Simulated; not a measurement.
# CH4Cl2OSi: vertical spin-state energies in Python

A script is to give vertical spin-state energies; the system is CH4Cl2OSi. SMILES: CO[SiH](Cl)Cl.

Program: an electronic-structure code, driven from Python. Level of theory: PBE+D4/cc-pVDZ. These are calculated values, not measurements.

## Step 1: The structure

Bond lengths: C1–O2 1.390 Å, O2–Si3 1.665 Å, Si3–Cl4 2.017 Å, Si3–Cl5 2.013 Å, C1–H6 1.050 Å, C1–H7 1.093 Å, C1–H8 1.145 Å, Si3–H9 1.509 Å. Angles: C1–O2–Si3 120.0°, O2–C1–H6 115.6°, O2–C1–H7 108.7°, O2–C1–H8 107.3°, H6–C1–H7 110.9°, H6–C1–H8 108.9°, H7–C1–H8 104.8°, O2–Si3–Cl4 109.1°, O2–Si3–Cl5 110.1°, O2–Si3–H9 108.7°, Cl4–Si3–Cl5 109.3°, Cl4–Si3–H9 108.6°, Cl5–Si3–H9 111.0°.

The script holds or builds the structure itself.

## Step 2: The script

The input, spin_ch4cl2osi.py:

```python
# -*- coding: utf-8 -*-
"""Vertical spin-state energies of CH4Cl2OSi."""

import warnings

import dft as az
from ase import Atoms

warnings.simplefilter("ignore", az.DeckWarning)

atoms = Atoms(["C", "O", "Si", "Cl", "Cl", "H", "H", "H", "H"], positions=[
    (-0.6295, -0.1656, 1.1886),
    (0.5682, 0.2777, 0.6404),
    (0.8109, 0.1984, -1.0052),
    (0.6411, -1.7198, -1.6041),
    (-0.56, 1.3195, -1.9627),
    (-0.8794, -1.1643, 0.9834),
    (-0.6115, 0.0185, 2.2661),
    (-1.46, 0.5138, 0.7891),
    (2.2087, 0.6755, -1.3127),
])
mol = az.Crystal.molecule_from_ase(atoms)

job = (
    mol.calculation()
    .basis(gaussian="cc-pVDZ")  # atom-centred Gaussian functions
    .functional("PBE", dispersion="d4")
    .scf(lower_state_search="standard")
)
found = {}
for unpaired in [0, 2]:
    summary = job.spin("collinear", total=unpaired).run(threads=1, pin="off").report
    s = unpaired / 2
    found[unpaired] = summary["free_energy_ev"]
    print(f"2S+1 = {unpaired + 1}: E = {found[unpaired]:.5f} eV, <S^2> = {abs(summary['mean_field']['state']['spin_squared']):.3f} (pure state {s * (s + 1):.2f})")
lowest = min(found, key=found.get)
for unpaired, e in found.items():
    print(f"multiplicity {unpaired + 1}: {23.060548 * (e - found[lowest]):.1f} kcal/mol above the lowest")
```

## Step 3: The calls as engine input

The engine receives this input (first run):

```yaml
crystal:
  periodic: [false, false, false]
  atoms:
    - { symbol: C, position_ang: [-0.6295, -0.1656, 1.1886] }
    - { symbol: O, position_ang: [0.5682, 0.2777, 0.6404] }
    - { symbol: Si, position_ang: [0.8109, 0.1984, -1.0052] }
    - { symbol: Cl, position_ang: [0.6411, -1.7198, -1.6041] }
    - { symbol: Cl, position_ang: [-0.56, 1.3195, -1.9627] }
    - { symbol: H, position_ang: [-0.8794, -1.1643, 0.9834] }
    - { symbol: H, position_ang: [-0.6115, 0.0185, 2.2661] }
    - { symbol: H, position_ang: [-1.46, 0.5138, 0.7891] }
    - { symbol: H, position_ang: [2.2087, 0.6755, -1.3127] }
basis:
  gaussian:
    orbitals: cc-pVDZ
hamiltonian:
  xc: pbe
  dispersion: d4
magnetization:
  spin_polarized: true
  initial_magnetization: 0.0
scf:
  lower_state_search: standard
```

## Step 4: The run

The run is started by

```console
> python spin_ch4cl2osi.py
```

What it wrote:

```text
2S+1 = 1: E = -36057.80381 eV, <S^2> = 0.000 (pure state 0.00)
2S+1 = 3: E = -36050.59964 eV, <S^2> = 2.003 (pure state 2.00)
multiplicity 1: 0.0 kcal/mol above the lowest
multiplicity 3: 166.1 kcal/mol above the lowest
```

It took 39 s on 1 thread of Arm Neoverse V2, shared host; peak memory 0.35 GiB.

## Step 5: Inputs of later runs

The engine's inputs for the other runs:

Run 2, against run 1:

```diff
@@ -21 +21 @@
-  initial_magnetization: 0.0
+  initial_magnetization: 2.0
```

## Step 6: Run by run

From the records of these 2 runs:

```csv
run,2S+1,energy from run 1 (eV),<S²>,SCF cycles,CPU time (s)
1,1,0.0000,0.00,16,5
2,3,7.2042,2.00,127,34
```

## Step 7: Results

| quantity | value |
| --- | --- |
| runs compared | 2 |
| lowest | run 1 (2S+1 = 1) |
| next above it by | 7.204 eV |

In words: In order: multiplicity 1 (+0.00 eV) and multiplicity 3 (+7.20 eV), all at the one geometry. The geometry is a force-field or estimated start, not a minimum of this method, and the basis set is short of its limit. All parts are taken at fixed geometry, without zero-point energy.
